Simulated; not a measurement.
# ThSb: a line through a two-coordinate scan

One line of a two-coordinate grid on ThSb (Fm-3m, No. 225; 4 atoms in the cell): amplitude of mode 5 (87 cm⁻¹) is varied, at amplitude of mode 4 (87 cm⁻¹) = −0.215 Å.

Method: DFT PBEsol, scalar-relativistic, plane waves, PAW.

## Step 1: Starting point

Symmetry: Fm-3m, No. 225, cubic system. Conventional cell: a = 6.294 Å, b = 6.294 Å, c = 6.294 Å, α = 90.00°, β = 90.00°, γ = 90.00°. Around Th (site symmetry m-3m) lie 6 Sb at 3.15 Å. Sb (site symmetry m-3m) is surrounded by 6 Th at 3.15 Å.

Coordinates:

```cif
data_structure
_symmetry_space_group_name_H-M 'P 1'
_symmetry_Int_Tables_number 1
_cell_length_a 4.4507
_cell_length_b 4.4507
_cell_length_c 4.4507
_cell_angle_alpha 60.000
_cell_angle_beta 60.000
_cell_angle_gamma 60.000
_cell_volume 62.34
loop_
_atom_site_label
_atom_site_type_symbol
_atom_site_fract_x
_atom_site_fract_y
_atom_site_fract_z
_atom_site_occupancy
Th1 Th 0.50000 0.50000 0.50000 1
Sb1 Sb 0.00000 0.00000 0.00000 1
```

This cell was relaxed beforehand with the same method: volume 31.17 Å³/atom, gap on the mesh none (metal).

## Step 2: Plan of the line


- amplitude of mode 4 (87 cm⁻¹), largest displacement: 5 values from −0.215 to 0.215 Å
- amplitude of mode 5 (87 cm⁻¹), largest displacement: 5 values from −0.215 to 0.215 Å

Nothing else is relaxed (the cell and all other modes fixed). Energies count from the relaxed high-symmetry cell. Points are written as (first, second).

The modes come from a phonon run on the reference cell, made beforehand.

Displacement patterns for an amplitude of 1 (Å):

| atom | x1 | y1 | z1 | x2 | y2 | z2 |
| --- | --- | --- | --- | --- | --- | --- |
| Th1 | 0.778 | -0.604 | 0.174 | 0.248 | 0.550 | 0.798 |
| Th2 | -0.778 | 0.604 | -0.174 | -0.248 | -0.550 | -0.798 |
| Sb3 | 0.000 | 0.000 | 0.000 | 0.000 | 0.000 | 0.000 |
| Sb4 | 0.000 | 0.000 | 0.000 | 0.000 | 0.000 | 0.000 |

## Step 3: The run at (−0.215 Å, −0.215 Å)

File input.yaml:

```yaml
crystal:
  lattice:
    - [0.0, -3.1471025841, -3.1471025841]
    - [-3.1471025841, 0.0, -3.1471025841]
    - [3.1471025841, 3.1471025841, -6.2942051682]
  atoms:
    - { symbol: Th, position: [0.7463389307, 0.8200737288, 0.75] }
    - { symbol: Th, position: [0.2536610693, 0.1799262712, 0.25] }
    - { symbol: Sb, position: [0.5, 0.5, 0.5] }
    - { symbol: Sb, position: [0.0, 0.0, 0.0] }
basis:
  ecutwfc: 420
kpoints:
  mp_grid: { grid: [12, 12, 12] }
hamiltonian:
  xc: pbesol
scf:
  occupations: { method: gaussian, width: 0.15 }
output:
  forces: true
  stress: true
  eigenvalues: true
  write_density: true
  write_potential: true
  elf: true
  volumetric_format: npy
```

Started as:

```
$ dft run input.yaml --threads 4 --pin off --max-ram 10240MiB --backend cpu --events-out ev --progress --plain --runs-dir out
```

What it wrote:

```text
Warning: RAYON_NUM_THREADS=4 ignored (pool sized by the plan → 4); use --threads N
Engine: dft, aarch64-unknown-linux-gnu
Pseudopotentials: kind: paw
Pseudopotential: Th, paw, valence charge 12, recommended cutoff 420 eV (normal), Th.paw
Pseudopotential: Sb, paw, valence charge 15, recommended cutoff 420 eV (normal), Sb.paw
Functional definition: PBEsol
  exchange = pbesol_x
  correlation = pbesol_c
Crystal: 4 atoms, lattice volume = 124.679 Å³
Basis set: ecut = 420 eV, 2437 PW (Γ), exchange–correlation on 60×60×108 points (8 copies of the dense FFT grid, shifted against one another)
Bands: 33, of which v1, the nominal top of the filled ones, is band 27 counted from 1 (26 counted from 0)
Symmetry: 2 space group operations
Space group: P-1 (ITA 2), of the structure as read, at distance tolerance 5.0e-5 Å
k-points: 868 of 1728
Non-local potential: Th, projectors of the file, l = 0: 3, l = 1: 2, l = 2: 2, l = 3: 3
Non-local potential: Sb, projectors of the file, l = 0: 2, l = 1: 2, l = 2: 2, l = 3: 2
PAW form: soft (Blöchl's): semilocal exchange-correlation on the pseudo side does not see the compensation charge
PAW frozen core: Th, regenerated for the run's functional, and the local potential with it (the file was generated under x = pbe(κ = 0.804, μ = 0.2195149727645171), c = pbe(β = 0.06672455060314922))
PAW frozen core: Sb, regenerated for the run's functional, and the local potential with it (the file was generated under x = pbe(κ = 0.804, μ = 0.2195149727645171), c = pbe(β = 0.06672455060314922))
PAW one-centre angular grid: Th, 590 points (default); XC on 64 Gauss nodes
PAW one-centre angular grid: Sb, 590 points (default); XC on 64 Gauss nodes
Initial density: superposition of atomic densities (neutral atoms: chi_scale 0, normalization atom), corrected by the library's trained network
Initial wavefunctions: pseudopotential atomic-orbital guess
Functional: x = pbesol(κ = 0.804, μ = 0.12345679012345678), c = pbesol(β = 0.046)
SCF iter   1: F=—  HF=-38931.421143 eV  |F-HF|=—  |Δ(HF+E_count)|=         —  Δρ=2.59e-3  dr2=5.45e-3  ethr=1.77e-3  ⟨swp⟩=5.6  Hψ=121575  notcnv=0
preconditioner: auto → Kerker (q_TF=auto, 2.373 Å⁻¹)  [metal: Δε(μ)=0.001 eV  Ē_g=5.024 eV  σ=0.150 eV  W_gap=0.00  n_scr=28 (ndim 8)  ℏωp=14.1 eV  f_vac=0.000  D(μ)=2.84/eV (n_scr^D=22)]
SCF iter   2: F=—  HF=-38931.419221 eV  |F-HF|=—  |Δ(HF+E_count)|=   1.92e-3  Δρ=1.53e-3  dr2=2.16e-3  ethr=1.01e-5  ⟨swp⟩=2.4  Hψ=59648  notcnv=0  defer=2
SCF iter   3: F=—  HF=-38931.418857 eV  |F-HF|=—  |Δ(HF+E_count)|=   3.64e-4  Δρ=2.82e-4  dr2=6.56e-5  ethr=3.99e-6  ⟨swp⟩=2.0  Hψ=49949  notcnv=0  defer=2
SCF iter   4: F=—  HF=-38931.418849 eV  |F-HF|=—  |Δ(HF+E_count)|=   7.89e-6  Δρ=1.24e-4  dr2=1.76e-5  ethr=1.21e-7  ⟨swp⟩=2.0  Hψ=50422  notcnv=0  defer=2
SCF iter   5: F=—  HF=-38931.418842 eV  |F-HF|=—  |Δ(HF+E_count)|=   6.94e-6  Δρ=2.62e-5  dr2=1.27e-6  ethr=3.26e-8  ⟨swp⟩=2.0  Hψ=49825  notcnv=0  defer=2
SCF iter   6: F=—  HF=-38931.418842 eV  |F-HF|=—  |Δ(HF+E_count)|=   1.65e-7  Δρ=1.09e-5  dr2=1.43e-7  ethr=2.36e-9  ⟨swp⟩=2.1  Hψ=33562  notcnv=0  defer=2
SCF iter   7: F=-38931.418842 eV  HF=-38931.418842 eV  |F-HF|=4.82e-9  |Δ(HF+E_count)|=   4.24e-8  Δρ=2.71e-6  dr2=8.34e-9  ethr=1.85e-10  ⟨swp⟩=16.9  Hψ=232812  notcnv=0
SCF 1 converged in 7 iterations: F = -38931.418842 eV  dr2 = 8.34e-9
SCF converged after 7 iterations
Free energy (F): -38931.418842 eV
Harris-Foulkes:  -38931.418842 eV  (|F-HF|=4.82e-9)
Internal energy: -38931.386653 eV  (E = F + TS)
E sigma→0 (E₀):  -38931.402747 eV
Entropy (-TS):   -0.032190 eV (-8.047 meV/atom)
Fermi energy:    12.973794 eV
--- Per-component energies (eV) ---
  E_band       = -318.008678
  E_kinetic    = 870.397061
  E_local      = -4009.984462  (includes V_loc(G=0)·N_el)
  E_nonlocal   = 1051.533803
  E_hartree    = 1705.986876
  E_xc         = -1048.976570
  E_vxc        = -551.734371  (∫ρ·V_xc dr)
  E_paw        = -32750.960375  (= ΣΔE_a)
  E_vpaw       = -1090.199108  (= ΣTr[D̂ρ^β])
  E_aug_tail   = -0.000005  (compensation charges beyond the density's cutoff)
  E_ewald      = -4750.321352
  E_core_change = 0.938371  (= ΣΔE_core)
  E_smearing   = -0.032190  (= −TS)
  E_closure    = 0.000000  (closes the sum)
  Σ components = -38931.418842   (vs F -38931.418842, Δ=0.00e0)
--- Forces (eV/Å), atoms counted from 1 ---
  atom   1  Th     1.55788407    -0.06315712     1.44147879
  atom   2  Th    -1.55788407     0.06315712    -1.44147879
  atom   3  Sb     0.00000000     0.00000000     0.00000000
  atom   4  Sb     0.00000000     0.00000000     0.00000000
  max |Σ_I F_I| component: 0.00e0 eV/Å
--- Stress (GPa, compression-positive) ---
        4.899174       0.492542      -1.693401
        0.492542      -0.572270      -0.379002
       -1.693401      -0.379002       4.310022
  P = ⅓ Tr σ = 2.8790 GPa (28.790 kbar)
--- Band table (eV; the first three rows and the last of 868) ---
  k-point 0: bands = ["-27.1131", "-27.0946", "-15.5863", "-15.5825", "-15.5544", "-15.5517", "-15.5173", "-15.5163", "-15.5145", "-15.5140", "-15.5052", "-15.5028", "-5.4628", "-4.9583", "-4.9341", "-4.9172", "-4.9026", "-4.8568", "2.5248", "4.5005", "8.0382", "10.0295", "10.1216", "11.6312", "11.6487", "11.7820", "12.7423", "13.0284", "13.1041", "13.4455", "13.8985", "13.9277", "14.0562"]
  k-point 1: bands = ["-27.1128", "-27.0949", "-15.5863", "-15.5825", "-15.5544", "-15.5517", "-15.5173", "-15.5163", "-15.5145", "-15.5140", "-15.5052", "-15.5028", "-5.4544", "-4.9619", "-4.9371", "-4.9218", "-4.8993", "-4.8593", "2.5528", "4.4537", "8.0968", "10.0457", "10.1347", "11.5708", "11.5917", "11.6696", "12.7626", "13.0546", "13.1309", "13.4612", "13.8901", "14.0054", "14.0417"]
  k-point 2: bands = ["-27.1118", "-27.0958", "-15.5863", "-15.5825", "-15.5543", "-15.5519", "-15.5172", "-15.5162", "-15.5146", "-15.5141", "-15.5052", "-15.5028", "-5.4296", "-4.9764", "-4.9436", "-4.9346", "-4.8921", "-4.8634", "2.6354", "4.3225", "8.2642", "10.0940", "10.1728", "11.3439", "11.4459", "11.4580", "12.7930", "13.1271", "13.1886", "13.4817", "13.9388", "14.0124", "14.1430"]
  k-point 867: bands = ["-27.0996", "-27.0906", "-15.5841", "-15.5769", "-15.5517", "-15.5516", "-15.5165", "-15.5142", "-15.5136", "-15.5125", "-15.5055", "-15.4998", "-5.3335", "-5.3049", "-5.1747", "-5.0433", "-4.9823", "-4.8979", "3.8229", "3.8706", "9.1224", "9.3955", "10.0939", "10.5677", "10.5711", "10.8752", "12.5281", "12.9459", "14.0975", "14.2813", "14.3114", "14.3693", "14.5873"]
```

Run time: 82 s. Hardware: 4 threads of Arm Neoverse V1, shared host; peak memory 2.3 GiB.

Density in a lattice plane of the grid's cell (edges 4.45 and 7.71 Å, at 0.000 of the third edge), which holds Sb.

Ten even steps from '0' (0.06 e/Å³) to '9' (23.14 e/Å³):
```
43100000000001
00000000000000
00000000000000
00000000000000
00000000000000
00000000000000
00000000000000
00000000000000
00000000000000
00000000000000
00000000000000
00000000000000
00000000000000
00000000000000
00000000000000
00000000000000
00000000000000
00000000000000
41000000000013
95100000000015
```
Columns run along the first of these edges and rows up along the second, over one cell in 14 and 20 even steps from the bottom left corner. Atoms in the plane (fractional): Sb at (0.00, 0.00).

ELF in the same plane.

Ten even steps from ' ' (0.00) to '@' (0.83):
```
    ::==****--::::==****--..
----==++**==::::::::--++++==
**++++**++----++##**++--==**
++####**--::==%%@@@@@@**----
::--====::..==%%@@@@@@@@**::
....::::....--##@@@@@@@@##--
......::......--**%%%%%%**::
....::::::......::======--..
::::------::::....::::::::::
::::----::::::::::::::----::
::::::::::::....::::------::
....--======::......::::::..
..::**%%%%%%**--......::....
..--##@@@@@@@@##--....::::..
::::**@@@@@@@@%%==..::====--
++----**@@@@@@%%==::--**####
****==--++**##++----++**++++
--==++++--::::::::==**++==--
  ..--****==::::--****==::  
    ..==##**==--==**##==..  
```
Columns run along the first of these edges and rows up along the second, over one cell in 14 and 20 even steps from the bottom left corner. Atoms in the plane (fractional): Sb at (0.00, 0.00).

Both are smooth fields of the valence electrons: close to the nuclei they are not physical.

Maxima of ELF outside the ion cores: 0.64 beside Sb, off the lines to its neighbours, 1.4 Å from Sb.

On the map this point reads 0.62 eV.

## Step 4: Point (−0.215 Å, −0.107 Å)

input.yaml: that of step 3 with these lines changed.

```diff
@@ -6,4 +6,4 @@
   atoms:
-    - { symbol: Th, position: [0.7463389307, 0.8200737288, 0.75] }
-    - { symbol: Th, position: [0.2536610693, 0.1799262712, 0.25] }
+    - { symbol: Th, position: [0.7275540848, 0.8116127085, 0.75] }
+    - { symbol: Th, position: [0.2724459152, 0.1883872915, 0.25] }
     - { symbol: Sb, position: [0.5, 0.5, 0.5] }
@@ -22,5 +22 @@
   eigenvalues: true
-  write_density: true
-  write_potential: true
-  elf: true
-  volumetric_format: npy
```

Started as:

```
$ dft run input.yaml --threads 4 --pin off --max-ram 10240MiB --backend cpu --events-out ev --progress --plain --runs-dir out
```

What it wrote, cut to the lines that bear on the results:

```text
Warning: RAYON_NUM_THREADS=4 ignored (pool sized by the plan → 4); use --threads N
[...]
Pseudopotentials: kind: paw
Pseudopotential: Th, paw, valence charge 12, recommended cutoff 420 eV (normal), Th.paw
Pseudopotential: Sb, paw, valence charge 15, recommended cutoff 420 eV (normal), Sb.paw
Functional definition: PBEsol
[...]
Crystal: 4 atoms, lattice volume = 124.679 Å³
Basis set: ecut = 420 eV, 2437 PW (Γ), exchange–correlation on 60×60×108 points (8 copies of the dense FFT grid, shifted against one another)
Bands: 33, of which v1, the nominal top of the filled ones, is band 27 counted from 1 (26 counted from 0)
Symmetry: 2 space group operations
Space group: P-1 (ITA 2), of the structure as read, at distance tolerance 5.0e-5 Å
k-points: 868 of 1728
[...]
SCF iter   1: F=—  HF=-38931.660554 eV  |F-HF|=—  |Δ(HF+E_count)|=         —  Δρ=2.34e-3  dr2=4.13e-3  ethr=1.77e-3  ⟨swp⟩=5.5  Hψ=118976  notcnv=0
[...]
SCF iter   7: F=-38931.657740 eV  HF=-38931.657740 eV  |F-HF|=4.12e-8  |Δ(HF+E_count)|=   1.87e-7  Δρ=7.12e-6  dr2=4.85e-8  ethr=1.85e-10  ⟨swp⟩=12.0  Hψ=145360  notcnv=0
[...]
SCF converged after 7 iterations
Free energy (F): -38931.657740 eV
[...]
E sigma→0 (E₀):  -38931.641260 eV
Entropy (-TS):   -0.032961 eV (-8.240 meV/atom)
Fermi energy:    12.985506 eV
[...]
--- Forces (eV/Å), atoms counted from 1 ---
  atom   1  Th     1.37649581    -0.42368735     0.78147438
  atom   2  Th    -1.37649581     0.42368735    -0.78147438
  atom   3  Sb     0.00000000     0.00000000     0.00000000
  atom   4  Sb     0.00000000     0.00000000     0.00000000
[...]
--- Stress (GPa, compression-positive) ---
        3.915517       0.619744      -0.889639
        0.619744       0.178870      -0.100296
       -0.889639      -0.100296       1.314363
  P = ⅓ Tr σ = 1.8029 GPa (18.029 kbar)
--- Band table (eV; the first three rows and the last of 868) ---
[...]
```

Wall time 63 s (4 threads of Arm Neoverse V1, shared host); peak memory 2.3 GiB.

Energy on the map's scale: 0.38 eV.

## Step 5: Variant: symmetry.detect false, mp_grid.grid [8, 8, 8]

input.yaml: that of step 4 with these lines changed.

```diff
@@ -10,2 +10,3 @@
     - { symbol: Sb, position: [0.0, 0.0, 0.0] }
+  symmetry: { detect: false }
 basis:
@@ -13,3 +14,3 @@
 kpoints:
-  mp_grid: { grid: [12, 12, 12] }
+  mp_grid: { grid: [8, 8, 8] }
 hamiltonian:
@@ -20,3 +21,3 @@
   forces: true
+  eigenvalues: true
   stress: true
-  eigenvalues: true
```

Started as:

```
$ dft run input.yaml --threads 4 --pin off --max-ram 10240MiB --backend cpu --events-out ev --progress --plain --runs-dir out
```

What it wrote:

```text
Warning: RAYON_NUM_THREADS=4 ignored (pool sized by the plan → 4); use --threads N
Engine: dft, aarch64-unknown-linux-gnu
Pseudopotentials: kind: paw
Pseudopotential: Th, paw, valence charge 12, recommended cutoff 420 eV (normal), Th.paw
Pseudopotential: Sb, paw, valence charge 15, recommended cutoff 420 eV (normal), Sb.paw
Functional definition: PBEsol
  exchange = pbesol_x
  correlation = pbesol_c
Crystal: 4 atoms, lattice volume = 124.679 Å³
Basis set: ecut = 420 eV, 2437 PW (Γ), exchange–correlation on 60×60×108 points (8 copies of the dense FFT grid, shifted against one another)
Bands: 33, of which v1, the nominal top of the filled ones, is band 27 counted from 1 (26 counted from 0)
Symmetry: 1 space group operations
k-points: 260 of 512 (time reversal used)
Non-local potential: Th, projectors of the file, l = 0: 3, l = 1: 2, l = 2: 2, l = 3: 3
Non-local potential: Sb, projectors of the file, l = 0: 2, l = 1: 2, l = 2: 2, l = 3: 2
PAW form: soft (Blöchl's): semilocal exchange-correlation on the pseudo side does not see the compensation charge
PAW frozen core: Th, regenerated for the run's functional, and the local potential with it (the file was generated under x = pbe(κ = 0.804, μ = 0.2195149727645171), c = pbe(β = 0.06672455060314922))
PAW frozen core: Sb, regenerated for the run's functional, and the local potential with it (the file was generated under x = pbe(κ = 0.804, μ = 0.2195149727645171), c = pbe(β = 0.06672455060314922))
PAW one-centre angular grid: Th, 590 points (default); XC on 64 Gauss nodes
PAW one-centre angular grid: Sb, 590 points (default); XC on 64 Gauss nodes
Initial density: superposition of atomic densities (neutral atoms: chi_scale 0, normalization atom), corrected by the library's trained network
Initial wavefunctions: pseudopotential atomic-orbital guess
Functional: x = pbesol(κ = 0.804, μ = 0.12345679012345678), c = pbesol(β = 0.046)
SCF iter   1: F=—  HF=-38931.661088 eV  |F-HF|=—  |Δ(HF+E_count)|=         —  Δρ=2.33e-3  dr2=4.07e-3  ethr=1.77e-3  ⟨swp⟩=5.6  Hψ=35733  notcnv=0
preconditioner: auto → Kerker (q_TF=auto, 2.373 Å⁻¹)  [metal: Δε(μ)=0.010 eV  Ē_g=5.025 eV  σ=0.150 eV  W_gap=0.04  n_scr=28 (ndim 8)  ℏωp=14.1 eV  f_vac=0.000  D(μ)=3.00/eV (n_scr^D=22)]
SCF iter   2: F=—  HF=-38931.658694 eV  |F-HF|=—  |Δ(HF+E_count)|=   2.39e-3  Δρ=1.42e-3  dr2=1.73e-3  ethr=7.53e-6  ⟨swp⟩=2.5  Hψ=17885  notcnv=0
SCF iter   3: F=—  HF=-38931.658380 eV  |F-HF|=—  |Δ(HF+E_count)|=   3.14e-4  Δρ=3.54e-4  dr2=8.87e-5  ethr=3.20e-6  ⟨swp⟩=2.0  Hψ=14960  notcnv=0
SCF iter   4: F=—  HF=-38931.658353 eV  |F-HF|=—  |Δ(HF+E_count)|=   2.71e-5  Δρ=1.31e-4  dr2=2.19e-5  ethr=1.64e-7  ⟨swp⟩=2.0  Hψ=15010  notcnv=0
SCF iter   5: F=—  HF=-38931.658345 eV  |F-HF|=—  |Δ(HF+E_count)|=   7.63e-6  Δρ=4.69e-5  dr2=3.50e-6  ethr=4.06e-8  ⟨swp⟩=2.0  Hψ=13426  notcnv=0
SCF iter   6: F=—  HF=-38931.658345 eV  |F-HF|=—  |Δ(HF+E_count)|=   6.40e-7  Δρ=2.17e-5  dr2=5.04e-7  ethr=6.49e-9  ⟨swp⟩=2.1  Hψ=10177  notcnv=0
SCF iter   7: F=-38931.658345 eV  HF=-38931.658345 eV  |F-HF|=3.86e-8  |Δ(HF+E_count)|=   1.81e-7  Δρ=6.89e-6  dr2=4.58e-8  ethr=1.85e-10  ⟨swp⟩=12.1  Hψ=43722  notcnv=0
SCF 1 converged in 7 iterations: F = -38931.658345 eV  dr2 = 4.58e-8
SCF converged after 7 iterations
Free energy (F): -38931.658345 eV
Harris-Foulkes:  -38931.658345 eV  (|F-HF|=3.86e-8)
Internal energy: -38931.624441 eV  (E = F + TS)
E sigma→0 (E₀):  -38931.641393 eV
Entropy (-TS):   -0.033904 eV (-8.476 meV/atom)
Fermi energy:    12.976804 eV
--- Per-component energies (eV) ---
  E_band       = -317.742877
  E_kinetic    = 869.540248
  E_local      = -3997.032745  (includes V_loc(G=0)·N_el)
  E_nonlocal   = 1051.625901
  E_hartree    = 1699.905785
  E_xc         = -1048.623853
  E_vxc        = -551.279234  (∫ρ·V_xc dr)
  E_paw        = -32751.091990  (= ΣΔE_a)
  E_vpaw       = -1090.422560  (= ΣTr[D̂ρ^β])
  E_aug_tail   = -0.000005  (compensation charges beyond the density's cutoff)
  E_ewald      = -4756.886153
  E_core_change = 0.938371  (= ΣΔE_core)
  E_smearing   = -0.033904  (= −TS)
  E_closure    = 0.000000  (closes the sum)
  Σ components = -38931.658345   (vs F -38931.658345, Δ=0.00e0)
--- Forces (eV/Å), atoms counted from 1 ---
  atom   1  Th     1.37643890    -0.42535514     0.78196905
  atom   2  Th    -1.37643835     0.42535524    -0.78196869
  atom   3  Sb    -0.00000274    -0.00000167     0.00000093
  atom   4  Sb     0.00000115     0.00000182    -0.00000188
  max |Σ_I F_I| component: 1.05e-6 eV/Å
--- Stress (GPa, compression-positive) ---
        3.920839       0.602344      -0.871890
        0.602344       0.184528      -0.088485
       -0.871890      -0.088485       1.313800
  P = ⅓ Tr σ = 1.8064 GPa (18.064 kbar)
--- Band table (eV; the first three rows and the last of 260) ---
  k-point 0: bands = ["-27.1206", "-27.1036", "-15.5720", "-15.5599", "-15.5464", "-15.5432", "-15.5060", "-15.5037", "-15.5022", "-15.5009", "-15.4987", "-15.4896", "-5.4500", "-4.9472", "-4.9182", "-4.9170", "-4.9063", "-4.8807", "2.5210", "4.4980", "8.0301", "10.0079", "10.0630", "11.7130", "11.7185", "11.8097", "12.8326", "13.0193", "13.0766", "13.5197", "13.8615", "13.9361", "14.0682"]
  k-point 1: bands = ["-27.1199", "-27.1042", "-15.5720", "-15.5598", "-15.5464", "-15.5432", "-15.5060", "-15.5036", "-15.5022", "-15.5010", "-15.4987", "-15.4896", "-5.4317", "-4.9556", "-4.9290", "-4.9259", "-4.8980", "-4.8839", "2.5834", "4.3940", "8.1625", "10.0472", "10.0983", "11.5411", "11.5907", "11.6032", "12.8562", "13.0739", "13.1305", "13.5205", "13.9359", "13.9884", "14.1021"]
  k-point 2: bands = ["-27.1181", "-27.1061", "-15.5719", "-15.5597", "-15.5464", "-15.5434", "-15.5059", "-15.5034", "-15.5022", "-15.5012", "-15.4988", "-15.4896", "-5.3787", "-5.0045", "-4.9448", "-4.9367", "-4.8877", "-4.8827", "2.7634", "4.1231", "8.5217", "10.1636", "10.1992", "10.9953", "11.2986", "11.3044", "12.8725", "13.2129", "13.2217", "13.4599", "14.0260", "14.0314", "14.2534"]
  k-point 259: bands = ["-27.1061", "-27.1007", "-15.5694", "-15.5536", "-15.5456", "-15.5422", "-15.5039", "-15.5039", "-15.5003", "-15.4998", "-15.4983", "-15.4866", "-5.3182", "-5.3043", "-5.1306", "-5.0567", "-4.9856", "-4.9342", "3.8388", "3.8649", "9.1602", "9.3287", "10.1793", "10.4659", "10.6613", "10.8465", "12.6336", "12.8856", "14.1582", "14.2662", "14.3276", "14.3715", "14.5405"]
```

Run time: 30 s. Hardware: 4 threads of Arm Neoverse V1, shared host; peak memory 1 GiB.

| run | ending | energy change | pressure (GPa) | gap (eV) | force (eV/Å) | cycles | time |
| --- | --- | --- | --- | --- | --- | --- | --- |
| step 4 | converged | 0 | 1.8 | 0.00 | 1.64 | 7 | 63 s |
| variant | converged | -0.2 meV/atom | 1.8 | 0.00 | 1.64 | 7 | 30 s |

Changing the use of symmetry and k-point mesh leaves the energy as it was (-0.2 meV/atom). Cost: 30 s against 63 s.

(Continued in part 2 of 2.)
